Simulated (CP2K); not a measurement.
# CH6ClNO2Si (SMILES N[Si](O)(Cl)CO): GFN1-xTB

Aim: the vertical ionisation energy of CH6ClNO2Si at GFN1-xTB, from 2 runs. 

The results are computed with CP2K 2026.2.

2 further runs of the same task are left out: 2 set aside as unsound or not needed.

## Step 1: The structure to begin with

The species is CH6ClNO2Si (12 atoms), meant as a singlet with charge 0. SMILES: `N[Si](O)(Cl)CO`. Geometry: a rough force-field guess. This is one conformer, not always the lowest.

Bond lengths: N1–Si2 1.719 Å, Si2–O3 1.656 Å, Si2–Cl4 1.981 Å, Si2–C5 1.871 Å, C5–O6 1.424 Å, N1–H7 0.974 Å, N1–H8 1.000 Å, O3–H9 0.905 Å, C5–H10 1.133 Å, C5–H11 1.092 Å, O6–H12 0.967 Å. Some angles: N1–Si2–O3 101.6°, N1–Si2–Cl4 113.2°, N1–Si2–C5 110.8°, O3–Si2–Cl4 105.1°, O3–Si2–C5 114.7°, Cl4–Si2–C5 111.1°, Si2–C5–O6 118.6°, Si2–N1–H7 108.5°, Si2–N1–H8 105.0°, Si2–O3–H9 112.7°.

## Step 2: The energy at GFN1-xTB

calc.inp

```
&GLOBAL
  PROJECT calc
  RUN_TYPE ENERGY
  PRINT_LEVEL MEDIUM
&END GLOBAL
&FORCE_EVAL
  METHOD QS
  &DFT
    CHARGE 0
    MULTIPLICITY 1
    &QS
      METHOD XTB
      EPS_DEFAULT 1.0E-10
      &XTB
        GFN_TYPE TBLITE
        &TBLITE
          METHOD GFN1
        &END TBLITE
        CHECK_ATOMIC_CHARGES F
      &END XTB
    &END QS
    &POISSON
      PERIODIC NONE
      POISSON_SOLVER ANALYTIC
    &END POISSON
    &SCF
      SCF_GUESS ATOMIC
      EPS_SCF 1.0E-07
      MAX_SCF 150
      ADDED_MOS 4
      &DIAGONALIZATION
        ALGORITHM STANDARD
      &END DIAGONALIZATION
      &MIXING
        METHOD DIRECT_P_MIXING
        ALPHA 0.4
      &END MIXING
    &END SCF
    &PRINT
      &MOMENTS
        PERIODIC F
        REFERENCE COM
        MAX_MOMENT 1
      &END MOMENTS
      &MO ON
        ENERGIES T
        OCCUPATION_NUMBERS T
        NDIGITS 6
        &EACH
          QS_SCF 0
        &END EACH
        ADD_LAST NUMERIC
      &END MO
      &HIRSHFELD OFF
      &END HIRSHFELD
    &END PRINT
  &END DFT
  &SUBSYS
    &CELL
      ABC [angstrom] 16.5 15.6 16.4
      PERIODIC NONE
    &END CELL
    &COORD
      UNIT bohr
      N     -2.0080230    -2.6393805    -0.3461978
      Si    -1.1304342     0.4796125    -0.5895946
      O     -0.3834254     0.6861596    -3.6220381
      Cl    -3.9842986     2.8576438    -0.1213204
      C      1.5149934     1.2156608     1.6370697
      O      3.6656907    -0.4019447     1.6622031
      H     -0.4850927    -3.6685253    -0.2636168
      H     -2.9258630    -2.7631575     1.3010764
      H     -1.5868030     0.0309915    -4.6447578
      H      0.7662839     1.2052673     3.6432030
      H      2.1939720     3.1452602     1.3617366
      H      4.5081306    -0.2520895     0.0464873
    &END COORD
    &TOPOLOGY
      &CENTER_COORDINATES
      &END CENTER_COORDINATES
    &END TOPOLOGY
  &END SUBSYS
&END FORCE_EVAL
```

Started as:

```sh
$ OMP_NUM_THREADS=1 cp2k.psmp -i calc.inp -o calc.out
```

Log:

```text
CP2K| version string:                                       CP2K version 2026.2
[...]
 GLOBAL| Method name                                                        CP2K
[...]
 GLOBAL| Run type                                                         ENERGY
[...]
                             - Atoms:                                         12
[...]
                             - Spherical basis functions:                     46
[...]
 Number of electrons:                                                         38
[...]
  *** SCF run converged in    16 steps ***
[...]
  Fermi energy:                                                -0.17434866943348
[...]
 TB_DIPOLE| Moment [Debye]         -1.01544922      -0.22683158      -0.54044204
 TB_DIPOLE| Derivative [a.u.]       0.00000000       0.00000000       0.00000000
[...]
 ENERGY| Total FORCE_EVAL ( QS ) energy [hartree]            -24.199049122258732
[...]
```

Wall time 0.26 s (1 thread of Arm Neoverse V1, shared host).

## Step 3: The doublet cation

qs.inp

```
&GLOBAL
  PROJECT qs
  RUN_TYPE ENERGY
  PRINT_LEVEL MEDIUM
&END GLOBAL
&FORCE_EVAL
  METHOD QS
  &DFT
    CHARGE 1
    MULTIPLICITY 2
    UKS T
    &QS
      METHOD XTB
      EPS_DEFAULT 1.0E-10
      &XTB
        GFN_TYPE TBLITE
        &TBLITE
          METHOD GFN1
        &END TBLITE
        CHECK_ATOMIC_CHARGES F
      &END XTB
    &END QS
    &POISSON
      PERIODIC NONE
      POISSON_SOLVER ANALYTIC
    &END POISSON
    &SCF
      SCF_GUESS ATOMIC
      EPS_SCF 1.0E-07
      MAX_SCF 150
      ADDED_MOS 2
      &DIAGONALIZATION
        ALGORITHM STANDARD
      &END DIAGONALIZATION
      &MIXING
        METHOD DIRECT_P_MIXING
        ALPHA 0.4
      &END MIXING
      &SMEAR ON
        METHOD FERMI_DIRAC
        ELECTRONIC_TEMPERATURE [K] 300
      &END SMEAR
    &END SCF
    &PRINT
      &MOMENTS
        PERIODIC F
        REFERENCE COM
        MAX_MOMENT 1
      &END MOMENTS
      &MO ON
        ENERGIES T
        OCCUPATION_NUMBERS T
        NDIGITS 6
        &EACH
          QS_SCF 0
        &END EACH
        ADD_LAST NUMERIC
      &END MO
      &HIRSHFELD OFF
      &END HIRSHFELD
    &END PRINT
  &END DFT
  &SUBSYS
    &CELL
      ABC [angstrom] 16.5 15.6 16.4
      PERIODIC NONE
    &END CELL
    &COORD
      UNIT bohr
      N     -2.0080230    -2.6393805    -0.3461978
      Si    -1.1304342     0.4796125    -0.5895946
      O     -0.3834254     0.6861596    -3.6220381
      Cl    -3.9842986     2.8576438    -0.1213204
      C      1.5149934     1.2156608     1.6370697
      O      3.6656907    -0.4019447     1.6622031
      H     -0.4850927    -3.6685253    -0.2636168
      H     -2.9258630    -2.7631575     1.3010764
      H     -1.5868030     0.0309915    -4.6447578
      H      0.7662839     1.2052673     3.6432030
      H      2.1939720     3.1452602     1.3617366
      H      4.5081306    -0.2520895     0.0464873
    &END COORD
    &TOPOLOGY
      &CENTER_COORDINATES
      &END CENTER_COORDINATES
    &END TOPOLOGY
  &END SUBSYS
&END FORCE_EVAL
```

Started as:

```sh
$ OMP_NUM_THREADS=1 cp2k.psmp -i qs.inp > qs.out 2>&1
```

Log:

```text
CP2K| version string:                                       CP2K version 2026.2
[...]
 GLOBAL| Method name                                                        CP2K
[...]
 GLOBAL| Run type                                                         ENERGY
[...]
                             - Atoms:                                         12
[...]
                             - Spherical basis functions:                     46
[...]
 Number of electrons:                                                         19
[...]
  *** SCF run converged in    21 steps ***
[...]
  Fermi energy:                                                -0.61828581508852
[...]
 TB_DIPOLE| Moment [Debye]          0.39563973      -1.43127829       0.87027332
 TB_DIPOLE| Derivative [a.u.]       0.00000000       0.00000000       0.00000000
[...]
 ENERGY| Total FORCE_EVAL ( QS ) energy [hartree]            -23.693660947899001
[...]
```

Wall time 0.34 s (1 thread of Arm Neoverse V1, shared host).

## Step 4: What came out

At GFN1-xTB:

| quantity | value |
| --- | --- |
| singlet CH6ClNO2Si: total energy | -24.19905 Eh |
| singlet CH6ClNO2Si: dipole moment (from atomic charges alone) | 1.17 D |
| singlet CH6ClNO2Si: HOMO energy | -10.83 eV |
| singlet CH6ClNO2Si: LUMO energy | -3.87 eV |
| singlet CH6ClNO2Si: HOMO–LUMO gap | 6.96 eV |
| doublet cation: total energy | -23.69366 Eh |
| doublet cation: HOMO energy (highest over α and β) | -16.99 eV |
| doublet cation: LUMO energy (lowest over α and β) | -16.66 eV |
| vertical ionisation energy (to the doublet cation) | 13.752 eV |

Removing an electron at fixed nuclei costs 13.75 eV (317 kcal/mol). xTB total energies overstate such differences by several eV unless an empirical shift is taken off; none is applied here. The dipole (singlet CH6ClNO2Si) comes from point charges on the atoms alone, without atomic dipoles, so it is partial.
